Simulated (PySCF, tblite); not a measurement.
# C₆H₁₅BOS: geometry, infrared bands and NMR shifts

Aim: predict the infrared bands and NMR shifts of C₆H₁₅BOS (`CCB(C)C[S@](=O)CC`).

The runs use tblite 0.8.0 and PySCF 2.14.0, with density-fitted response routines of our own; the level of theory stands in each step. All values are computed, except where a source is named. Atoms are numbered from 0 throughout.

### 1 The molecule as given

24 atoms, charge 0, multiplicity 1; geometry from: force field or distance geometry start.

Bonds of the start (Å): C0–C1 1.50, C1–B2 1.61, B2–C3 1.59, B2–C4 1.58, C4–S5 1.78, S5–O6 1.53, S5–C7 1.83, C7–C8 1.52, C0–H9 1.13, C0–H10 1.13, C0–H11 1.09, C1–H12 1.10, C1–H13 1.11, C3–H14 1.12, C3–H15 1.12, C3–H16 1.10, C4–H17 1.11, C4–H18 1.11, C7–H19 1.09, C7–H20 1.13, C8–H21 1.11, C8–H22 1.11, C8–H23 1.13.

### 2 Optimising the geometry with GFN2-xTB

What the job is given:

```
{"job": {"kind": "relax", "xc": "GFN2-xTB", "basis": "xTB"}, "charge": 0, "multiplicity": 1}
C     -3.591000     0.271900    -0.337500
C     -2.237400     0.914700    -0.259400
B     -1.080100    -0.136600     0.107500
C     -1.351000    -1.703800     0.023500
C      0.386100     0.358500    -0.185700
S      1.554800    -0.170000     1.052900
O      1.211500     0.378700     2.434000
C      3.170400     0.501300     0.527100
C      3.442200    -0.110700    -0.835700
H     -4.320400     1.092300    -0.601600
H     -3.816000    -0.119700     0.696200
H     -3.548800    -0.523200    -1.081400
H     -1.958800     1.375300    -1.213700
H     -2.204600     1.701200     0.528400
H     -1.352600    -1.980300    -1.060500
H     -0.511200    -2.279900     0.485700
H     -2.293800    -2.009500     0.502800
H      0.371000     1.462900    -0.143200
H      0.701900    -0.020700    -1.175400
H      3.944700     0.302400     1.274100
H      3.058200     1.616600     0.366500
H      2.686500     0.249400    -1.563700
H      4.491000     0.066600    -1.148900
H      3.235600    -1.217700    -0.717500
```

Command:

```
OMP_NUM_THREADS=1 python probes_run.py task.json out
```

This one command runs all jobs of the session in turn.

What it wrote:

```text
step      E/eV     max force
  0    -788.33028    4.068
  1    -788.82484    1.781
  2    -788.99451    0.728
  3    -789.07375    0.521
  4    -789.10139    0.409
  5    -789.13146    0.365
  6    -789.15042    0.322
  7    -789.17188    0.401
  8    -789.19354    0.366
  9    -789.21124    0.251
 10    -789.22166    0.218
 11    -789.22999    0.228
 12    -789.23832    0.224
 13    -789.24605    0.211
 14    -789.25214    0.156
 15    -789.25641    0.131
 16    -789.25996    0.127
 17    -789.26315    0.129
 18    -789.26546    0.091
 19    -789.26698    0.075
 20    -789.26821    0.100
 21    -789.26956    0.103
 22    -789.27114    0.085
 23    -789.27275    0.081
 24    -789.27410    0.072
 25    -789.27522    0.076
 26    -789.27632    0.083
 27    -789.27753    0.083
 28    -789.27880    0.074
 29    -789.28008    0.101
 30    -789.28137    0.094
 31    -789.28270    0.083
 32    -789.28405    0.079
 33    -789.28534    0.080
 34    -789.28658    0.095
 35    -789.28778    0.076
 36    -789.28885    0.071
 37    -789.28971    0.065
 38    -789.29038    0.065
 39    -789.29095    0.051
 40    -789.29147    0.044
 41    -789.29193    0.044
 42    -789.29238    0.048
 43    -789.29291    0.049
 44    -789.29353    0.065
 45    -789.29415    0.059
 46    -789.29464    0.041
 47    -789.29506    0.049
 48    -789.29552    0.057
 49    -789.29608    0.056
 50    -789.29672    0.063
 51    -789.29740    0.060
 52    -789.29812    0.062
 53    -789.29885    0.057
 54    -789.29946    0.059
 55    -789.29988    0.047
 56    -789.30023    0.036
 57    -789.30060    0.045
 58    -789.30100    0.042
 59    -789.30134    0.040
 60    -789.30160    0.037
 61    -789.30185    0.036
 62    -789.30214    0.040
 63    -789.30245    0.042
 64    -789.30272    0.041
 65    -789.30295    0.038
 66    -789.30326    0.045
 67    -789.30373    0.058
 68    -789.30431    0.058
 69    -789.30488    0.041
 70    -789.30536    0.059
 71    -789.30584    0.056
 72    -789.30647    0.047
 73    -789.30712    0.048
 74    -789.30763    0.047
 75    -789.30810    0.058
 76    -789.30882    0.068
 77    -789.31000    0.103
 78    -789.31151    0.120
 79    -789.31290    0.117
 80    -789.31411    0.080
 81    -789.31535    0.073
 82    -789.31727    0.095
 83    -789.31893    0.112
 84    -789.32071    0.084
 85    -789.32188    0.077
 86    -789.32229    0.113
 87    -789.32379    0.072
 88    -789.32448    0.055
 89    -789.32522    0.044
 90    -789.32552    0.048
 91    -789.32603    0.046
 92    -789.32667    0.060
 93    -789.32714    0.049
 94    -789.32760    0.036
 95    -789.32808    0.046
 96    -789.32863    0.072
 97    -789.32922    0.068
 98    -789.32990    0.062
 99    -789.33069    0.066
100    -789.33115    0.091
101    -789.33211    0.071
102    -789.33275    0.055
103    -789.33426    0.075
104    -789.33492    0.069
105    -789.33598    0.060
106    -789.33679    0.052
107    -789.33723    0.054
108    -789.33763    0.055
109    -789.33804    0.043
110    -789.33847    0.040
111    -789.33895    0.044
112    -789.33929    0.047
113    -789.33965    0.042
114    -789.34005    0.042
115    -789.34057    0.053
116    -789.34149    0.072
117    -789.34267    0.064
118    -789.34373    0.064
119    -789.34447    0.067
120    -789.34538    0.049
121    -789.34635    0.059
122    -789.34710    0.058
123    -789.34764    0.058
124    -789.34807    0.058
125    -789.34855    0.057
126    -789.34903    0.048
127    -789.34955    0.043
128    -789.35003    0.034
129    -789.35041    0.037
130    -789.35072    0.049
131    -789.35114    0.050
132    -789.35174    0.051
133    -789.35247    0.058
134    -789.35314    0.055
135    -789.35368    0.038
136    -789.35409    0.043
137    -789.35437    0.037
138    -789.35464    0.036
139    -789.35489    0.032
140    -789.35510    0.029
141    -789.35527    0.028
142    -789.35543    0.026
143    -789.35559    0.026
144    -789.35576    0.032
145    -789.35594    0.029
146    -789.35614    0.039
147    -789.35635    0.035
148    -789.35656    0.031
149    -789.35676    0.035
150    -789.35696    0.036
151    -789.35716    0.036
152    -789.35730    0.021
153    -789.35741    0.021
154    -789.35750    0.023
155    -789.35762    0.029
156    -789.35777    0.031
157    -789.35792    0.025
158    -789.35806    0.022
159    -789.35821    0.032
160    -789.35842    0.049
161    -789.35874    0.060
162    -789.35910    0.053
163    -789.35940    0.033
164    -789.35962    0.030
165    -789.35978    0.028
166    -789.35994    0.025
167    -789.36006    0.018
168    -789.36011    0.016
169    -789.36015    0.011
170    -789.36018    0.011
171    -789.36022    0.011
172    -789.36025    0.015
173    -789.36029    0.017
174    -789.36035    0.014
175    -789.36041    0.018
176    -789.36048    0.023
177    -789.36057    0.025
178    -789.36069    0.023
179    -789.36083    0.025
180    -789.36096    0.024
181    -789.36107    0.026
182    -789.36119    0.026
183    -789.36136    0.026
184    -789.36156    0.026
185    -789.36176    0.025
186    -789.36189    0.020
187    -789.36197    0.015
188    -789.36202    0.012
189    -789.36206    0.011
190    -789.36208    0.010
```

The steps of the relaxation: (not every step is listed)

```
step  energy from step 0 (eV)  largest force (eV/Å)
   0                   0.0000                4.0680
   1                  -0.4946                1.7815
   2                  -0.6642                0.7284
   3                  -0.7435                0.5214
   4                  -0.7711                0.4090
   5                  -0.8012                0.3649
   6                  -0.8201                0.3219
   7                  -0.8416                0.4013
   8                  -0.8633                0.3661
  25                  -0.9449                0.0759
  42                  -0.9621                0.0476
  59                  -0.9711                0.0398
  76                  -0.9785                0.0682
  93                  -0.9969                0.0489
 110                  -1.0082                0.0398
 127                  -1.0193                0.0434
 144                  -1.0255                0.0320
 161                  -1.0285                0.0600
 178                  -1.0304                0.0230
 185                  -1.0315                0.0246
 186                  -1.0316                0.0201
 187                  -1.0317                0.0145
 188                  -1.0317                0.0123
 189                  -1.0318                0.0110
 190                  -1.0318                0.0102
```

Close pairs (by a distance rule), those that changed most:

```
  bond  before (Å)  after (Å)  change (Å)
 C4–S5       1.783      1.871      +0.088
 S5–O6       1.525      1.465      -0.060
C8–H23       1.132      1.088      -0.044
C7–H20       1.132      1.089      -0.044
C0–H10       1.128      1.087      -0.041
 C0–H9       1.129      1.088      -0.041
 S5–C7       1.827      1.865      +0.038
 C1–B2       1.606      1.573      -0.033
```

The final coordinates are the input of the step that follows.

### 3 Vibrational analysis with GFN2-xTB

What the job is given:

```
{"job": {"kind": "ir", "xc": "GFN2-xTB", "basis": "xTB"}, "charge": 0, "multiplicity": 1}
C     -3.496742     0.525769     0.073277
C     -2.012766     0.821115    -0.141329
B     -1.058155    -0.388516    -0.456254
C     -1.514970    -1.888896    -0.325498
C      0.457777    -0.053494    -0.724717
S      1.279327    -0.121796     0.954618
O      0.559793     0.823504     1.812339
C      2.835744     0.786708     0.475969
C      3.707062    -0.037729    -0.447099
H     -4.040117     1.433459     0.329526
H     -3.632904    -0.190105     0.879968
H     -3.939556     0.109938    -0.829785
H     -1.915894     1.614977    -0.888298
H     -1.603615     1.257076     0.780832
H     -2.392665    -2.096988    -0.934972
H     -0.748263    -2.614491    -0.587206
H     -1.816468    -2.089172     0.702481
H      0.643706     0.941107    -1.123096
H      0.997428    -0.793759    -1.310372
H      3.337885     0.974815     1.425193
H      2.546834     1.742111     0.041484
H      3.251484    -0.143793    -1.428808
H      4.678005     0.436908    -0.576460
H      3.865336    -1.028986    -0.027306
```

What it wrote:

```text
mode    cm-1     km/mol
  1      28.3      0.80
  2      45.2      0.60
  3      59.4      2.35
  4      76.5      2.52
  5      82.0      0.67
  6     114.3      2.17
  7     166.2      1.74
  8     188.7      0.76
  9     198.2      0.70
 10     219.1      0.18
 11     274.8      4.11
 12     289.3      1.77
 13     329.4      1.87
 14     355.2      4.83
 15     380.3      7.61
 16     449.1      0.80
 17     616.5     28.37
 18     651.0     23.83
 19     652.6     92.64
 20     700.3     10.64
 21     771.2      8.06
 22     809.0      5.40
 23     829.6    119.71
 24     868.4      1.67
 25     965.3      2.19
 26     972.0      5.01
 27     995.4     50.87
 28    1010.0      2.29
 29    1018.4     28.87
 30    1074.1     33.03
 31    1093.1      5.27
 32    1105.8    106.06
 33    1120.7     78.39
 34    1149.3    302.08
 35    1198.4    139.42
 36    1207.0      1.45
 37    1231.3      8.96
 38    1232.5     11.33
 39    1326.9     38.51
 40    1385.2     38.32
 41    1408.8      5.38
 42    1414.8      0.79
 43    1443.0      3.91
 44    1452.0     10.69
 45    1455.3      1.54
 46    1483.2      1.09
 47    1490.5      3.03
 48    1495.0      5.01
 49    1500.3      5.44
 50    1512.9      2.13
 51    1514.2      1.92
 52    2904.8     10.26
 53    2951.6     31.87
 54    2997.7      7.07
 55    3005.0     12.78
 56    3005.5     11.40
 57    3011.3     18.02
 58    3017.3      6.71
 59    3018.4     61.49
 60    3024.7     11.45
 61    3025.6     59.70
 62    3026.0     38.65
 63    3034.1     40.67
 64    3036.8     30.83
 65    3041.4     40.45
 66    3042.4     20.37
```

Which atoms move in the most intense modes:

```
cm⁻¹  km/mol                                 atoms
 653    92.6                      C7 42 %, S5 35 %
 830   119.7  H16 19 %, B2 19 %, H14 15 %, C3 12 %
1106   106.1           H17 44 %, H18 21 %, C4 14 %
1121    78.4             O6 28 %, S5 16 %, B2 14 %
1149   302.1             B2 30 %, O6 23 %, S5 13 %
1198   139.4                               B2 55 %
3018    61.5           H18 44 %, H9 26 %, H11 12 %
3026    59.7                    H22 54 %, H11 20 %
```

### 4 Shielding tensors: PBE0/pcSseg-1

The job, as its differences from that of step 3:

```diff
@@ -1,2 +1,2 @@
-{"job": {"kind": "ir", "xc": "GFN2-xTB", "basis": "xTB"}, "charge": 0, "multiplicity": 1}
+{"job": {"kind": "nmr", "xc": "PBE0", "basis": "pcSseg-1"}, "charge": 0, "multiplicity": 1}
 C     -3.496742     0.525769     0.073277
```

Method: GIAO PBE0/pcSseg-1 NMR shielding, non-relativistic, gas phase.

What it wrote:

```text
coarse grid: 19616 points
cycle   1  E = -735.0255548768  dE =  1.017e+00  |g| = 9.784e-01  |ddm| = 4.300e+00
cycle   2  E = -734.3230251686  dE =  7.025e-01  |g| = 2.075e+00  |ddm| = 3.748e+00
cycle   3  E = -735.1961514922  dE = -8.731e-01  |g| = 3.569e-01  |ddm| = 3.220e+00
cycle   4  E = -735.2257028002  dE = -2.955e-02  |g| = 8.861e-02  |ddm| = 4.502e-01
cycle   5  E = -735.2275050967  dE = -1.802e-03  |g| = 2.028e-02  |ddm| = 1.071e-01
cycle   6  E = -735.2275980037  dE = -9.291e-05  |g| = 6.809e-03  |ddm| = 2.979e-02
cycle   7  E = -735.2276097048  dE = -1.170e-05  |g| = 1.261e-03  |ddm| = 8.713e-03
cycle   8  E = -735.2276100855  dE = -3.807e-07  |g| = 4.315e-04  |ddm| = 1.994e-03
final grid: 181992 points
cycle   9  E = -735.2915709918  dE = -5.230e-05  |g| = 1.279e-02  |ddm| = 3.846e-02
cycle  10  E = -735.2915231995  dE =  4.779e-05  |g| = 1.945e-02  |ddm| = 3.067e-02
cycle  11  E = -735.2916075325  dE = -8.433e-05  |g| = 3.935e-03  |ddm| = 2.269e-02
cycle  12  E = -735.2916105695  dE = -3.037e-06  |g| = 2.604e-04  |ddm| = 3.904e-03
cycle  13  E = -735.2916105857  dE = -1.617e-08  |g| = 1.234e-04  |ddm| = 5.427e-04
cycle  14  E = -735.2916105893  dE = -3.630e-09  |g| = 3.372e-05  |ddm| = 1.666e-04
cycle  15  E = -735.2916105896  dE = -2.574e-10  |g| = 7.230e-06  |ddm| = 3.691e-05
converged SCF energy = -735.2916105896

GIAO shielding tensors (ppm)
atom      isotropic    diamagn.    paramagn.     s11        s22        s33       span
  0 C      175.352     244.013     -68.660    168.286    172.394    185.377     17.090
  1 C      153.515     255.019    -101.504    121.175    166.808    172.561     51.386
  2 B       12.442     189.701    -177.258    -57.791    -22.858    117.975    175.766
  3 C      174.366     254.189     -79.823    154.466    182.903    185.729     31.263
  4 C      125.063     263.659    -138.596     95.778    121.075    158.335     62.556
  5 S      156.921    1056.632    -899.712      1.190     65.961    403.611    402.421
  6 O      249.659     402.352    -152.694      2.519    290.827    455.629    453.109
  7 C      122.799     258.518    -135.719     88.657    109.539    170.200     81.543
  8 C      177.391     248.575     -71.184    168.313    177.220    186.639     18.326
  9 H       30.536      27.132       3.404     25.305     28.512     37.791     12.486
 10 H       30.591      29.346       1.245     26.540     29.649     35.584      9.044
 11 H       30.712      28.443       2.269     26.684     28.705     36.748     10.064
 12 H       30.096      33.924      -3.828     24.464     31.553     34.272      9.808
 13 H       29.999      34.370      -4.371     25.118     28.565     36.315     11.197
 14 H       30.507      30.408       0.099     25.535     30.117     35.869     10.333
 15 H       30.657      32.764      -2.107     26.525     30.165     35.283      8.758
 16 H       30.782      31.660      -0.877     27.268     29.388     35.691      8.422
 17 H       29.013      37.439      -8.426     25.226     30.659     31.153      5.927
 18 H       29.089      36.213      -7.124     25.476     29.920     31.871      6.395
 19 H       28.722      32.185      -3.464     25.277     28.237     32.652      7.375
 20 H       29.107      34.536      -5.429     26.711     28.743     31.866      5.155
 21 H       30.788      31.090      -0.303     26.092     30.969     35.303      9.211
 22 H       30.338      25.848       4.490     25.734     27.129     38.150     12.416
 23 H       30.660      29.694       0.966     26.391     28.887     36.704     10.314
```

Wall time 1.7 min (1 thread of Arm Neoverse N1, shared host); peak memory 1.1 GiB.

The references, computed at this level on geometries of the same kind, shield at (ppm): 1H TMS 31.72, 13C TMS 186.9, 17O H2O 336.1, 11B BF3·OEt2 100.1, 33S CS2 504. Their shielding less the atom's gives the shift. The references are single molecules in the gas phase, so shifts against H2O, NH3, PH3, H3PO4 or CFCl3 are not on the usual liquid scales and can be off by tens of ppm. Atoms listed in one row are averaged.

```csv
atoms,environment,σ (ppm),δ (ppm),δ scaled to CDCl3
C7,sp3 CH2 bonded to S,122.8,64.1,56.3
C4,sp3 CH2 bonded to B and S,125.1,61.9,54.1
C1,sp3 CH2 bonded to B,153.5,33.4,30.7
C3,methyl carbon bonded to B,174.4,12.6,10.3
C0,methyl carbon,175.4,11.6,9.4
C8,methyl carbon,177.4,9.5,7.4
H19,hydrogen on an sp3 CH2 bonded to S,28.72,3.00,2.93
H17,hydrogen on an sp3 CH2 bonded to B and S,29.01,2.70,2.65
H18,hydrogen on an sp3 CH2 bonded to B and S,29.09,2.63,2.58
H20,hydrogen on an sp3 CH2 bonded to S,29.11,2.61,2.57
H13,hydrogen on an sp3 CH2 bonded to B,30.00,1.72,1.72
H12,hydrogen on an sp3 CH2 bonded to B,30.10,1.62,1.63
"H21, H22, H23",hydrogen on a methyl carbon,30.60,1.12,1.16
"H9, H10, H11",hydrogen on a methyl carbon,30.61,1.10,1.15
"H14, H15, H16",hydrogen on a methyl carbon bonded to B,30.65,1.07,1.11
B2,boron bonded to 3 C,12.4,87.6,–
S5,sulfoxide sulfur,157,347,–
O6,S=O oxygen,249.7,86.4,–
```

The scaled column applies a straight-line fit of computed shieldings to shifts measured in CDCl3, with any fitted terms for Cl, Br or S neighbours (root-mean-square error 0.16 ppm for H, 1.9 ppm for C).

The run also stored atomic charges by several schemes (e):

```csv
atoms,Mulliken,IAO,Hirshfeld,ESP fit
C0,-0.26,-0.41,-0.12,-0.37
C1,-0.50,-0.41,-0.14,0.04
B2,0.53,0.33,0.20,0.72
C3,-0.51,-0.58,-0.20,-0.77
C4,-0.59,-0.54,-0.16,-0.97
S5,0.59,1.08,0.35,0.33
O6,-0.62,-0.91,-0.35,-0.46
C7,-0.38,-0.39,-0.08,-0.06
C8,-0.30,-0.43,-0.12,-0.30
```

Mayer bond orders: C0–C1 1.08, C1–B2 1.02, B2–C3 1.08, B2–C4 0.92, C4–S5 0.86, S5–O6 1.50, S5–C7 0.89, C7–C8 1.02.

### 5 What came out

| quantity | value |
| --- | --- |
| strongest single infrared mode (GFN2-xTB) | 1149 cm⁻¹, 302 km/mol |
| zero-point energy (GFN2-xTB) | 126.6 kcal/mol |
| 13C shifts against TMS (PBE0/pcSseg-1) | 64.1, 61.9, 33.4, 12.6, 11.6, 9.5 ppm |
| 1H shifts against TMS (PBE0/pcSseg-1, means over atoms taken as alike) | 3.00, 2.70, 2.63, 2.61, 1.72, 1.62, 1.12, 1.10, 1.07 ppm |
| 11B shifts against BF3·OEt2 (PBE0/pcSseg-1) | 87.6 ppm |
| 33S shifts against CS2 (PBE0/pcSseg-1) | 347 ppm |
| 17O shifts against H2O (PBE0/pcSseg-1) | 86.4 ppm |

**Reading.** The optimisation took 190 steps and gained 1.032 eV; among the close pairs (by a distance rule), C4–S5 changed most, from 1.783 to 1.871 Å. All 66 modes are real, so the xTB geometry is a minimum. The strongest single mode, at 1149 cm⁻¹, is spread over many atoms; the largest shares are those of B2, O6. GFN2-xTB is a fitted tight-binding method: band positions and strengths are rough. Its intensities can rank the bands wrongly. At PBE0/pcSseg-1: The widest tensor belongs to O6: span 453 ppm, with a paramagnetic part of -153 ppm.
